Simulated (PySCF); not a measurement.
**C₂H₂BCl₃: core binding energies at several levels of theory**

How much do the core binding energies of C₂H₂BCl₃ (`Cl/C=C/B(Cl)Cl`) depend on the level of theory, and what does each level cost?

Computed with PySCF 2.14.0, with density-fitted response routines of our own, on a single molecule in the gas phase. Atoms count from 0, in the outputs and in this text.

### 1 The molecule as given

8 atoms, charge 0, multiplicity 1; geometry from: GFN2-xTB. The atoms were then displaced at random by about 0.01 Å, so the start is not that level's minimum.

Bonds of the start (Å): Cl0–C1 1.73, C1–C2 1.34, C2–B3 1.49, B3–Cl4 1.73, B3–Cl5 1.74, C1–H6 1.08, C2–H7 1.09.

### 2 Optimising the geometry at PBE0-D3(BJ)/def2-SVP

Job settings and geometry (Å):

```
{"job": {"xc": "PBE0", "basis": "def2-SVP", "d3": "d3bj", "grid": 1, "shake": 0.01, "kind": "geom"}, "charge": 0, "multiplicity": 1}
Cl     2.828250     0.164680    -0.263470
C      1.132770     0.489680    -0.155780
C      0.202590    -0.464990     0.017750
B     -1.262100    -0.185890     0.126020
Cl    -1.921230     1.406840     0.013040
Cl    -2.395210    -1.486840     0.351970
H      0.885900     1.537530    -0.239610
H      0.584170    -1.480140     0.097610
```

Started as:

```
OMP_NUM_THREADS=1 python probes_run.py task.json out
```

One launch serves the whole session: the jobs run in the order shown.

Output:

```text
step   0  E = -1481.86085454  max force = 0.030629
step   1  E = -1481.86224058  max force = 0.011119
step   2  E = -1481.86282149  max force = 0.004202
step   3  E = -1481.86304237  max force = 0.002593
step   4  E = -1481.86320899  max force = 0.000742
step   5  E = -1481.86322361  max force = 0.000568
step   6  E = -1481.86322591  max force = 0.000792
step   7  E = -1481.86323674  max force = 0.000344
optimisation converged
```

Run time: 39 s. Hardware: 1 thread of Arm Neoverse V1, shared host; peak memory 0.43 GiB.

Step by step:

| step | energy from step 0 (eV) | largest force component (eV/Å) |
| --- | --- | --- |
| 0 | 0.0000 | 1.5750 |
| 1 | -0.0377 | 0.5718 |
| 2 | -0.0535 | 0.2161 |
| 3 | -0.0595 | 0.1333 |
| 4 | -0.0641 | 0.0382 |
| 5 | -0.0645 | 0.0292 |
| 6 | -0.0645 | 0.0407 |
| 7 | -0.0648 | 0.0177 |

Distances of close pairs at the start and the end, largest changes first:

| bond | before (Å) | after (Å) | change (Å) |
| --- | --- | --- | --- |
| C2–B3 | 1.495 | 1.538 | +0.043 |
| B3–Cl4 | 1.727 | 1.758 | +0.031 |
| Cl0–C1 | 1.730 | 1.711 | -0.018 |
| C1–H6 | 1.080 | 1.094 | +0.015 |
| B3–Cl5 | 1.740 | 1.753 | +0.013 |
| C2–H7 | 1.087 | 1.094 | +0.007 |
| C1–C2 | 1.344 | 1.342 | -0.002 |

The next job starts from the end point, and lists it.

| at the end point | value |
| --- | --- |
| point group (found at 0.08 Å tolerance) | Cs |
| rotational constants (GHz, main isotopes) | 3.211, 0.788, 0.633 |
| dipole moment (D) | 0.93 |

### 3 Core holes by ΔSCF: SCAN, X2C

Job settings and geometry (Å):

```
{"job": {"kind": "xps"}, "charge": 0, "multiplicity": 1}
Cl     2.727741     0.260884    -0.742686
C      1.079288     0.494596    -0.346482
C      0.238236    -0.493085    -0.001430
B     -1.232524    -0.207378     0.344206
Cl    -1.889924     1.423317     0.338617
Cl    -2.304540    -1.529343     0.761880
H      0.765906     1.541802    -0.398444
H      0.615743    -1.519779     0.030507
```

Level: delta-SCF UKS SCAN, pcX-2 on the ionised atom, pcseg-1 elsewhere, spin-free X2C.

Output:

```text
ground state, core basis on atom 0 (Cl), 148 functions
  cycle   1  E = -1486.92935811  |g| = 3.96e-01
  cycle   2  E = -1486.88854385  |g| = 5.26e-01
  cycle   3  E = -1486.96127215  |g| = 1.56e-01
  cycle   4  E = -1486.96812003  |g| = 4.97e-02
  cycle   5  E = -1486.96873062  |g| = 1.80e-02
  cycle   6  E = -1486.96881580  |g| = 3.63e-03
  cycle   7  E = -1486.96882096  |g| = 2.30e-03
  cycle   8  E = -1486.96882201  |g| = 5.71e-04
  cycle   9  E = -1486.96881982  |g| = 1.90e-04
  E(ground) = -1486.97033209 Eh
hole in Cl 1s of atom 0
  cycle   1  E = -1381.73179874  |g| = 5.47e+00
  cycle   2  E = -1380.21228025  |g| = 2.61e+00
  cycle   3  E = -1364.81604425  |g| = 3.69e+00
  cycle   4  E = -1382.72100401  |g| = 6.36e-01
  cycle   5  E = -1382.63991404  |g| = 7.64e-01
  cycle   6  E = -1382.97384701  |g| = 8.30e-02
  cycle   7  E = -1382.97545990  |g| = 8.02e-02
  cycle   8  E = -1382.97908473  |g| = 1.87e-02
  cycle   9  E = -1382.97923152  |g| = 7.06e-03
  cycle  10  E = -1382.97925872  |g| = 2.16e-03
  cycle  11  E = -1382.97925997  |g| = 6.98e-04
  cycle  12  E = -1382.97926149  |g| = 1.74e-04
  E(ion) = -1382.98838284 Eh   <S^2> = 0.7525   hole on atom = 1.000   binding energy = 2829.493 eV
hole in Cl 2p of atom 0
  cycle   1  E = -1478.86723909  |g| = 1.70e+00
  cycle   2  E = -1476.88301405  |g| = 1.88e+00
  cycle   3  E = -1478.41259539  |g| = 1.07e+00
  cycle   4  E = -1479.28039615  |g| = 2.93e-01
  cycle   5  E = -1479.31307144  |g| = 2.02e-01
  cycle   6  E = -1479.33184570  |g| = 7.46e-02
  cycle   7  E = -1479.33485639  |g| = 2.70e-02
  cycle   8  E = -1479.33525478  |g| = 7.29e-03
  cycle   9  E = -1479.33527959  |g| = 2.30e-03
  cycle  10  E = -1479.33528487  |g| = 5.85e-04
  cycle  11  E = -1479.33528285  |g| = 2.07e-04
  E(ion) = -1479.34486105 Eh   <S^2> = 0.7517   hole on atom = 1.001   binding energy = 207.500 eV
  2p3/2 = 206.901 eV   2p1/2 = 208.555 eV
ground state, core basis on atom 1 (C), 137 functions
  cycle   1  E = -1486.78593095  |g| = 5.70e-02
  cycle   2  E = -1486.78583803  |g| = 2.29e-02
  cycle   3  E = -1486.78562765  |g| = 3.46e-02
  cycle   4  E = -1486.78598389  |g| = 6.25e-03
  cycle   5  E = -1486.78599603  |g| = 9.00e-04
  cycle   6  E = -1486.78599818  |g| = 2.44e-04
  E(ground) = -1486.80179112 Eh
hole in C 1s of atom 1
  cycle   1  E = -1475.43843048  |g| = 1.51e+00
  cycle   2  E = -1469.49640514  |g| = 2.99e+00
  cycle   3  E = -1474.47810540  |g| = 1.21e+00
  cycle   4  E = -1475.72272529  |g| = 6.74e-01
  cycle   5  E = -1475.93173690  |g| = 4.09e-01
  cycle   6  E = -1476.01327912  |g| = 1.87e-01
  cycle   7  E = -1476.03231454  |g| = 3.98e-02
  cycle   8  E = -1476.03322016  |g| = 1.10e-02
  cycle   9  E = -1476.03335528  |g| = 8.04e-03
  cycle  10  E = -1476.03345616  |g| = 4.53e-03
  cycle  11  E = -1476.03350811  |g| = 3.12e-03
  cycle  12  E = -1476.03352866  |g| = 1.74e-03
  cycle  13  E = -1476.03353472  |g| = 1.27e-03
  cycle  14  E = -1476.03353843  |g| = 3.40e-04
  E(ion) = -1476.04445028 Eh   <S^2> = 0.8350   hole on atom = 1.000   binding energy = 292.722 eV
ground state, core basis on atom 2 (C), 137 functions
  cycle   1  E = -1486.78425783  |g| = 6.02e-02
  cycle   2  E = -1486.78378566  |g| = 4.90e-02
  cycle   3  E = -1486.78386947  |g| = 4.42e-02
  cycle   4  E = -1486.78439827  |g| = 8.50e-03
  cycle   5  E = -1486.78441712  |g| = 8.67e-04
  cycle   6  E = -1486.78442056  |g| = 2.75e-04
  E(ground) = -1486.80017472 Eh
hole in C 1s of atom 2
  cycle   1  E = -1475.51332039  |g| = 1.51e+00
  cycle   2  E = -1474.15263694  |g| = 2.15e+00
  cycle   3  E = -1475.91014328  |g| = 5.49e-01
  cycle   4  E = -1475.99206091  |g| = 4.18e-01
  cycle   5  E = -1476.09211136  |g| = 1.10e-01
  cycle   6  E = -1476.09661034  |g| = 4.26e-02
  cycle   7  E = -1476.09762144  |g| = 1.26e-02
  cycle   8  E = -1476.09772588  |g| = 5.24e-03
  cycle   9  E = -1476.09775505  |g| = 3.08e-03
  cycle  10  E = -1476.09776713  |g| = 1.62e-03
  cycle  11  E = -1476.09776960  |g| = 7.37e-04
  cycle  12  E = -1476.09777211  |g| = 4.32e-04
  E(ion) = -1476.11115670 Eh   <S^2> = 0.7881   hole on atom = 1.000   binding energy = 290.863 eV
ground state, core basis on atom 3 (B), 137 functions
  cycle   1  E = -1486.77755064  |g| = 6.49e-02
  cycle   2  E = -1486.77510378  |g| = 1.03e-01
  cycle   3  E = -1486.77808469  |g| = 2.56e-02
  cycle   4  E = -1486.77821447  |g| = 1.57e-02
  cycle   5  E = -1486.77828203  |g| = 1.57e-03
  cycle   6  E = -1486.77828315  |g| = 3.27e-04
  E(ground) = -1486.79677015 Eh
hole in B 1s of atom 3
  cycle   1  E = -1479.06794466  |g| = 1.18e+00
  cycle   2  E = -1475.92793486  |g| = 2.46e+00
  cycle   3  E = -1479.26287507  |g| = 5.59e-01
  cycle   4  E = -1479.38010090  |g| = 3.93e-01
  cycle   5  E = -1479.49378864  |g| = 1.02e-01
  cycle   6  E = -1479.49655462  |g| = 1.00e-01
  cycle   7  E = -1479.50398753  |g| = 2.65e-02
  cycle   8  E = -1479.50444559  |g| = 1.08e-02
  cycle   9  E = -1479.50453851  |g| = 8.52e-03
  cycle  10  E = -1479.50461408  |g| = 3.57e-03
  cycle  11  E = -1479.50463591  |g| = 1.35e-03
  cycle  12  E = -1479.50463451  |g| = 1.00e-03
  cycle  13  E = -1479.50463640  |g| = 3.75e-04
  E(ion) = -1479.51767891 Eh   <S^2> = 0.8586   hole on atom = 1.000   binding energy = 198.074 eV
ground state, core basis on atom 4 (Cl), 148 functions
  cycle   1  E = -1486.96875499  |g| = 4.87e-01
  cycle   2  E = -1486.96877270  |g| = 5.89e-02
  cycle   3  E = -1486.96804002  |g| = 7.07e-02
  cycle   4  E = -1486.96896660  |g| = 2.64e-02
  cycle   5  E = -1486.96916295  |g| = 5.66e-03
  cycle   6  E = -1486.96916896  |g| = 1.27e-03
  cycle   7  E = -1486.96916942  |g| = 2.48e-04
  E(ground) = -1486.96798189 Eh
hole in Cl 1s of atom 4
  cycle   1  E = -1381.75066800  |g| = 5.47e+00
  cycle   2  E = -1381.87586910  |g| = 2.29e+00
  cycle   3  E = -1382.42854601  |g| = 9.72e-01
  cycle   4  E = -1382.86726764  |g| = 4.47e-01
  cycle   5  E = -1382.94832162  |g| = 2.73e-01
  cycle   6  E = -1382.99032595  |g| = 7.73e-02
  cycle   7  E = -1382.99292761  |g| = 4.06e-02
  cycle   8  E = -1382.99384403  |g| = 1.19e-02
  cycle   9  E = -1382.99391802  |g| = 3.90e-03
  cycle  10  E = -1382.99392674  |g| = 1.26e-03
  cycle  11  E = -1382.99392830  |g| = 2.61e-04
  E(ion) = -1383.00066559 Eh   <S^2> = 0.7520   hole on atom = 1.000   binding energy = 2829.095 eV
hole in Cl 2p of atom 4
  cycle   1  E = -1478.88650164  |g| = 1.71e+00
  cycle   2  E = -1478.67271260  |g| = 1.38e+00
  cycle   3  E = -1479.20945399  |g| = 4.47e-01
  cycle   4  E = -1479.31276765  |g| = 2.50e-01
  cycle   5  E = -1479.34404887  |g| = 1.07e-01
  cycle   6  E = -1479.34976577  |g| = 4.06e-02
  cycle   7  E = -1479.35067224  |g| = 1.23e-02
  cycle   8  E = -1479.35074754  |g| = 5.16e-03
  cycle   9  E = -1479.35076469  |g| = 1.58e-03
  cycle  10  E = -1479.35076434  |g| = 3.01e-04
  E(ion) = -1479.35765215 Eh   <S^2> = 0.7517   hole on atom = 1.001   binding energy = 207.088 eV
  2p3/2 = 206.499 eV   2p1/2 = 208.153 eV
```

Wall time 36 s (1 thread of Arm Neoverse V1, shared host); peak memory 0.46 GiB.

Binding energies by hole, beside the orbital energy of the ground state; the difference holds orbital relaxation and, for a density functional, its self-interaction error:

| hole | stands for | environment | ΔSCF (eV; 2p as the shell's mean) | −ε (eV) | ⟨S²⟩ |
| --- | --- | --- | --- | --- | --- |
| Cl1s on Cl0 | Cl0 | chlorine bonded to C | 2829.49 | 2764.6 | 0.753 |
| Cl2p on Cl0 | Cl0 | chlorine bonded to C | 207.45 | 194.4 | 0.752 |
| C1s on C1 | C1 | alkene CH | 292.72 | 276.4 | 0.835 |
| C1s on C2 | C2 | alkene CH | 290.86 | 274.3 | 0.788 |
| B1s on B3 | B3 | boron bonded to C, 2 Cl | 198.07 (doubtful) | 182.9 | 0.859 |
| Cl1s on Cl4 | Cl4, Cl5 | chlorine bonded to B | 2829.09 | 2764.1 | 0.752 |
| Cl2p on Cl4 | Cl4, Cl5 | chlorine bonded to B | 207.05 | 193.9 | 0.752 |

Each hole run stands for the others of its class of like atoms.

Doubtful: the ion did not converge, its hole moved, or its ⟨S²⟩ is well above 0.75.

With the spin-orbit splitting: Cl0 2p3/2 206.90, 2p1/2 208.56 eV; Cl4 2p3/2 206.50, 2p1/2 208.15 eV. The table gives each 2p level as the mean over the whole 2p shell (two parts 2p3/2, one part 2p1/2), which differs a little from the single hole in the log.

### 4 Core holes by ΔSCF: B3LYP, X2C

Settings changed since step 3:

```diff
@@ -1,2 +1,2 @@
-{"job": {"kind": "xps"}, "charge": 0, "multiplicity": 1}
+{"job": {"kind": "xps", "xc": "B3LYP"}, "charge": 0, "multiplicity": 1}
 Cl     2.727741     0.260884    -0.742686
```

Level: delta-SCF UKS B3LYP, pcX-2 on the ionised atom, pcseg-1 elsewhere, spin-free X2C.

Output:

```text
ground state, core basis on atom 0 (Cl), 148 functions
  cycle   1  E = -1486.89500373  |g| = 3.84e-01
  cycle   2  E = -1486.86136879  |g| = 5.36e-01
  cycle   3  E = -1486.93298393  |g| = 9.40e-02
  cycle   4  E = -1486.93514019  |g| = 3.34e-02
  cycle   5  E = -1486.93540977  |g| = 1.15e-02
  cycle   6  E = -1486.93544663  |g| = 2.76e-03
  cycle   7  E = -1486.93545188  |g| = 7.70e-04
  cycle   8  E = -1486.93544935  |g| = 1.22e-04
  E(ground) = -1486.93488362 Eh
hole in Cl 1s of atom 0
  cycle   1  E = -1381.79104234  |g| = 5.52e+00
  cycle   2  E = -1380.51068276  |g| = 2.57e+00
  cycle   3  E = -1371.97579694  |g| = 3.16e+00
  cycle   4  E = -1382.83662162  |g| = 5.67e-01
  cycle   5  E = -1382.84840273  |g| = 5.84e-01
  cycle   6  E = -1383.03952709  |g| = 4.89e-02
  cycle   7  E = -1383.04051660  |g| = 3.60e-02
  cycle   8  E = -1383.04117945  |g| = 1.21e-02
  cycle   9  E = -1383.04124463  |g| = 3.11e-03
  cycle  10  E = -1383.04125160  |g| = 1.11e-03
  cycle  11  E = -1383.04125271  |g| = 2.48e-04
  E(ion) = -1383.04076411 Eh   <S^2> = 0.7512   hole on atom = 1.000   binding energy = 2827.103 eV
hole in Cl 2p of atom 0
  cycle   1  E = -1478.85674813  |g| = 1.66e+00
  cycle   2  E = -1477.17625411  |g| = 1.83e+00
  cycle   3  E = -1478.66622822  |g| = 9.32e-01
  cycle   4  E = -1479.28344773  |g| = 2.44e-01
  cycle   5  E = -1479.30791337  |g| = 1.63e-01
  cycle   6  E = -1479.32039837  |g| = 5.20e-02
  cycle   7  E = -1479.32180891  |g| = 1.54e-02
  cycle   8  E = -1479.32193821  |g| = 3.70e-03
  cycle   9  E = -1479.32194493  |g| = 1.04e-03
  cycle  10  E = -1479.32194581  |g| = 4.40e-04
  E(ion) = -1479.32142437 Eh   <S^2> = 0.7525   hole on atom = 1.001   binding energy = 207.173 eV
  2p3/2 = 206.471 eV   2p1/2 = 208.127 eV
ground state, core basis on atom 1 (C), 137 functions
  cycle   1  E = -1486.75160459  |g| = 4.37e-02
  cycle   2  E = -1486.75145296  |g| = 3.04e-02
  cycle   3  E = -1486.75152850  |g| = 2.50e-02
  cycle   4  E = -1486.75168617  |g| = 4.03e-03
  cycle   5  E = -1486.75169073  |g| = 4.40e-04
  E(ground) = -1486.75106636 Eh
hole in C 1s of atom 1
  cycle   1  E = -1475.40957319  |g| = 1.52e+00
  cycle   2  E = -1470.24793615  |g| = 3.01e+00
  cycle   3  E = -1475.13354528  |g| = 9.89e-01
  cycle   4  E = -1475.81451953  |g| = 5.23e-01
  cycle   5  E = -1475.93577150  |g| = 3.13e-01
  cycle   6  E = -1475.98756422  |g| = 1.16e-01
  cycle   7  E = -1475.99437246  |g| = 2.25e-02
  cycle   8  E = -1475.99467508  |g| = 4.28e-03
  cycle   9  E = -1475.99471612  |g| = 2.72e-03
  cycle  10  E = -1475.99473758  |g| = 1.92e-03
  cycle  11  E = -1475.99474924  |g| = 8.97e-04
  cycle  12  E = -1475.99475293  |g| = 2.19e-04
  E(ion) = -1475.99406051 Eh   <S^2> = 0.7860   hole on atom = 1.000   binding energy = 292.713 eV
ground state, core basis on atom 2 (C), 137 functions
  cycle   1  E = -1486.75034191  |g| = 4.47e-02
  cycle   2  E = -1486.75007867  |g| = 3.71e-02
  cycle   3  E = -1486.75025233  |g| = 2.62e-02
  cycle   4  E = -1486.75043757  |g| = 2.31e-03
  cycle   5  E = -1486.75043806  |g| = 3.37e-04
  E(ground) = -1486.74968620 Eh
hole in C 1s of atom 2
  cycle   1  E = -1475.48398383  |g| = 1.52e+00
  cycle   2  E = -1474.46341310  |g| = 2.01e+00
  cycle   3  E = -1475.94944758  |g| = 4.35e-01
  cycle   4  E = -1476.00862053  |g| = 2.95e-01
  cycle   5  E = -1476.05795061  |g| = 7.30e-02
  cycle   6  E = -1476.06016055  |g| = 2.01e-02
  cycle   7  E = -1476.06037821  |g| = 6.11e-03
  cycle   8  E = -1476.06040427  |g| = 2.33e-03
  cycle   9  E = -1476.06041131  |g| = 1.01e-03
  cycle  10  E = -1476.06041290  |g| = 5.38e-04
  cycle  11  E = -1476.06041319  |g| = 1.70e-04
  E(ion) = -1476.05963139 Eh   <S^2> = 0.7676   hole on atom = 1.000   binding energy = 290.891 eV
ground state, core basis on atom 3 (B), 137 functions
  cycle   1  E = -1486.74569664  |g| = 4.02e-02
  cycle   2  E = -1486.74548960  |g| = 3.80e-02
  cycle   3  E = -1486.74584974  |g| = 1.37e-02
  cycle   4  E = -1486.74589150  |g| = 7.29e-03
  cycle   5  E = -1486.74590413  |g| = 6.10e-04
  cycle   6  E = -1486.74590438  |g| = 1.52e-04
  E(ground) = -1486.74560154 Eh
hole in B 1s of atom 3
  cycle   1  E = -1479.01866486  |g| = 1.18e+00
  cycle   2  E = -1476.80749270  |g| = 2.26e+00
  cycle   3  E = -1479.33317748  |g| = 4.13e-01
  cycle   4  E = -1479.24542022  |g| = 8.28e-01
  cycle   5  E = -1479.42744793  |g| = 2.30e-01
  cycle   6  E = -1479.45840917  |g| = 5.44e-02
  cycle   7  E = -1479.46432213  |g| = 8.81e-02
  cycle   8  E = -1479.45981493  |g| = 3.78e-02
  cycle   9  E = -1479.45903527  |g| = 3.88e-02
  cycle  10  E = -1479.46160063  |g| = 1.99e-02
[... 30 cycles left out ...]
  cycle  41  E = -1479.45935109  |g| = 2.19e-02
  cycle  42  E = -1479.45935518  |g| = 2.17e-02
  cycle  43  E = -1479.45946682  |g| = 1.97e-02
  cycle  44  E = -1479.45939461  |g| = 2.07e-02
  cycle  45  E = -1479.45938982  |g| = 2.05e-02
  cycle  46  E = -1479.45939475  |g| = 2.00e-02
  cycle  47  E = -1479.45957999  |g| = 6.95e-03
  cycle  48  E = -1479.46075783  |g| = 3.54e-02
  cycle  49  E = -1479.46005213  |g| = 1.73e-02
  cycle  50  E = -1479.46010701  |g| = 1.93e-02
hole again with damping 0.5
  cycle   1  E = -1479.01866486  |g| = 1.18e+00
  cycle   2  E = -1476.80749270  |g| = 2.26e+00
  cycle   3  E = -1478.25302042  |g| = 1.33e+00
  cycle   4  E = -1478.99425122  |g| = 9.30e-01
  cycle   5  E = -1479.19638836  |g| = 6.45e-01
  cycle   6  E = -1476.32784458  |g| = 2.14e+00
  cycle   7  E = -1479.41217029  |g| = 2.79e-01
  cycle   8  E = -1479.43945207  |g| = 1.67e-01
  cycle   9  E = -1479.46003491  |g| = 3.64e-02
  cycle  10  E = -1479.46284751  |g| = 1.08e-01
[... 60 cycles left out ...]
  cycle  71  E = -1479.45981851  |g| = 7.88e-03
  cycle  72  E = -1479.46068405  |g| = 1.58e-01
  cycle  73  E = -1479.45966351  |g| = 5.37e-03
  cycle  74  E = -1479.45965855  |g| = 5.27e-03
  cycle  75  E = -1479.45993625  |g| = 1.33e-02
  cycle  76  E = -1479.45977930  |g| = 9.14e-03
  cycle  77  E = -1479.45963046  |g| = 5.35e-03
  cycle  78  E = -1479.45967552  |g| = 5.52e-03
  cycle  79  E = -1479.45957485  |g| = 3.89e-03
  cycle  80  E = -1479.45960043  |g| = 4.31e-03
hole again, all orbitals by overlap
  cycle   1  E = -1479.01866486  |g| = 1.18e+00
  cycle   2  E = -1478.34270045  |g| = 1.34e+00
  cycle   3  E = -1479.39756208  |g| = 3.16e-01
  cycle   4  E = -1479.43915647  |g| = 1.93e-01
  cycle   5  E = -1479.44962451  |g| = 1.27e-01
  cycle   6  E = -1479.43200491  |g| = 2.23e-01
  cycle   7  E = -1479.46068790  |g| = 1.93e-01
  cycle   8  E = -1479.26858544  |g| = 9.24e-01
  cycle   9  E = -1479.39966255  |g| = 5.71e-01
  cycle  10  E = -1479.28666321  |g| = 8.85e-01
[... 60 cycles left out ...]
  cycle  71  E = -1479.46295561  |g| = 1.15e-01
  cycle  72  E = -1479.46216870  |g| = 1.36e-01
  cycle  73  E = -1479.44892232  |g| = 3.32e-01
  cycle  74  E = -1479.45671401  |g| = 2.65e-01
  cycle  75  E = -1479.44802580  |g| = 3.26e-01
  cycle  76  E = -1479.45240986  |g| = 2.90e-01
  cycle  77  E = -1479.44713028  |g| = 3.17e-01
  cycle  78  E = -1479.45967042  |g| = 1.92e-01
  cycle  79  E = -1479.46004211  |g| = 1.77e-02
  cycle  80  E = -1479.46052448  |g| = 2.52e-02
  E(ion) = -1479.46021128 Eh   <S^2> = 0.7817   hole on atom = 0.966   binding energy = 198.246 eV
ground state, core basis on atom 4 (Cl), 148 functions
  cycle   1  E = -1486.93368554  |g| = 2.64e-01
  cycle   2  E = -1486.93383832  |g| = 4.02e-02
  cycle   3  E = -1486.93385113  |g| = 2.38e-02
  cycle   4  E = -1486.93393301  |g| = 8.38e-03
  cycle   5  E = -1486.93395182  |g| = 2.53e-03
  cycle   6  E = -1486.93395347  |g| = 3.69e-04
  E(ground) = -1486.93337222 Eh
hole in Cl 1s of atom 4
  cycle   1  E = -1381.80810918  |g| = 5.52e+00
  cycle   2  E = -1382.32220422  |g| = 2.13e+00
  cycle   3  E = -1382.84242291  |g| = 6.78e-01
  cycle   4  E = -1383.00753344  |g| = 2.84e-01
  cycle   5  E = -1383.04850230  |g| = 1.21e-01
  cycle   6  E = -1383.05586355  |g| = 3.02e-02
  cycle   7  E = -1383.05631208  |g| = 1.05e-02
  cycle   8  E = -1383.05636807  |g| = 3.04e-03
  cycle   9  E = -1383.05637394  |g| = 7.66e-04
  cycle  10  E = -1383.05637387  |g| = 1.50e-04
  E(ion) = -1383.05558507 Eh   <S^2> = 0.7511   hole on atom = 1.000   binding energy = 2826.659 eV
hole in Cl 2p of atom 4
  cycle   1  E = -1478.87396721  |g| = 1.66e+00
  cycle   2  E = -1478.91382814  |g| = 1.21e+00
  cycle   3  E = -1479.29235743  |g| = 2.62e-01
  cycle   4  E = -1479.32309894  |g| = 1.50e-01
  cycle   5  E = -1479.33528382  |g| = 4.66e-02
  cycle   6  E = -1479.33630463  |g| = 1.53e-02
  cycle   7  E = -1479.33642248  |g| = 3.08e-03
  cycle   8  E = -1479.33642818  |g| = 1.07e-03
  cycle   9  E = -1479.33642904  |g| = 4.81e-04
  E(ion) = -1479.33575803 Eh   <S^2> = 0.7519   hole on atom = 1.001   binding energy = 206.742 eV
  2p3/2 = 206.097 eV   2p1/2 = 207.747 eV
```

Run time: 2.3 min. Hardware: 1 thread of Arm Neoverse V1, shared host; peak memory 0.61 GiB.

**What went wrong.** The run did not converge. Numbers from the part that failed are no properties of the molecule.

(Continued in part 2 of 4.)
